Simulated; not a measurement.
**Zr3H2: one candidate structure**

Aim: relax Zr3H2 from this start, tetradymite type (R-3m, No. 166), and see where it ends.

Program: an electronic-structure code. Level of theory: DFT PBE, scalar-relativistic, plane waves, PAW. These are calculated values, not measurements.

## 1. The system as given

It takes space group R-3m (No. 166, trigonal). Conventional cell: a = 3.133 Å, b = 3.133 Å, c = 21.786 Å, α = 90.00°, β = 90.00°, γ = 120.00°. Zr (site symmetry -3m) is surrounded by 6 H at 2.32 Å. Zr (site symmetry 3m) is surrounded by 3 H at 2.20 Å. H (site symmetry 3m) is surrounded by 6 Zr at 2.20 to 2.32 Å.

Structure file:

```cif
data_structure
_symmetry_space_group_name_H-M 'R-3m:H'
_symmetry_Int_Tables_number 166
_cell_length_a 3.1332
_cell_length_b 3.1332
_cell_length_c 21.7861
_cell_angle_alpha 90.000
_cell_angle_beta 90.000
_cell_angle_gamma 120.000
_cell_volume 185.22
loop_
_atom_site_label
_atom_site_type_symbol
_atom_site_symmetry_multiplicity
_atom_site_Wyckoff_symbol
_atom_site_fract_x
_atom_site_fract_y
_atom_site_fract_z
_atom_site_occupancy
Zr1 Zr 3 a 0.00000 0.00000 0.00000 1
Zr2 Zr 6 c 0.00000 0.00000 0.20950 1
H1 H 6 c 0.33333 0.66667 0.06667 1
```

## 2. A first look at the start

The input, input.yaml:

```yaml
crystal:
  lattice:
    - [1.5666073239, 0.9044811601, 7.2620196166]
    - [-1.5666073239, 0.9044811601, 7.2620196166]
    - [0.0, -1.8089623203, 7.2620196166]
  atoms:
    - { symbol: Zr, position: [0.0, 0.0, 0.0] }
    - { symbol: Zr, position: [0.2095, 0.2095, 0.2095] }
    - { symbol: Zr, position: [0.7905, 0.7905, 0.7905] }
    - { symbol: H, position: [0.4, 0.4, 0.4] }
    - { symbol: H, position: [0.6, 0.6, 0.6] }
basis:
  ecutwfc: 420
kpoints:
  mp_grid: { grid: [6, 6, 6] }
hamiltonian:
  xc: pbe
scf:
  occupations: { method: gaussian, width: 0.1 }
  lower_state_search: "off"
output:
  forces: true
  stress: true
  eigenvalues: true
```

Started as:

```console
$ dft run input.yaml --threads 1 --pin off --max-ram 2560MiB --backend cpu --events-out ev --progress --plain --runs-dir out
```

Log (excerpt; [...] marks lines left out):

```text
Warning: RAYON_NUM_THREADS=1 ignored (pool sized by the plan → 1); use --threads N
[...]
Pseudopotentials: kind: paw
Pseudopotential: Zr, paw, valence charge 12, recommended cutoff 420 eV (normal), Zr.paw
Pseudopotential: H, paw, valence charge 1, recommended cutoff 420 eV (normal), H.paw
Functional definition: PBE
[...]
Crystal: 5 atoms, lattice volume = 61.740 Å³
Basis set: ecut = 420 eV, 1219 PW (Γ), FFT grids on a1−a3, a2−a3, a3, exchange–correlation on 48×48×108 points (8 copies of the dense FFT grid, shifted against one another)
Bands: 24, of which v1, the nominal top of the filled ones, is band 19 counted from 1 (18 counted from 0)
Symmetry: 12 space group operations
[...]
SCF converged after 6 iterations
Free energy (F): -12582.197926 eV
[...]
E sigma→0 (E₀):  -12582.186394 eV
Entropy (-TS):   -0.023064 eV (-4.613 meV/atom)
Fermi energy:    16.715729 eV
[...]
--- Forces (eV/Å), atoms counted from 1 ---
  atom   1  Zr     0.00000000    -0.00000000    -0.00000000
  atom   2  Zr     0.00000000    -0.00000000     5.17935852
  atom   3  Zr     0.00000000     0.00000000    -5.17935852
  atom   4  H      0.00000000     0.00000000    -0.59113479
  atom   5  H     -0.00000000    -0.00000000     0.59113479
[...]
--- Stress (GPa, compression-positive) ---
       23.621828      -0.000000       0.000000
        0.000000      23.621828      -0.000000
        0.000000      -0.000000      29.304311
  P = ⅓ Tr σ = 25.5160 GPa (255.160 kbar)
--- Band table (eV; the first three rows and the last of 32) ---
[... band rows left out ...]
[...]
```

Wall time 1.3 s (1 thread of Intel Xeon 6975P-C (Granite Rapids), shared host); peak memory 0.39 GiB.

Read-out: pressure 25.5 GPa, largest force 5.18 eV/Å, gap on this mesh none (metal). With stress or forces this large, a rough relaxation on a coarse mesh goes ahead of the careful one.

(Part 1 of 3 ends here.)
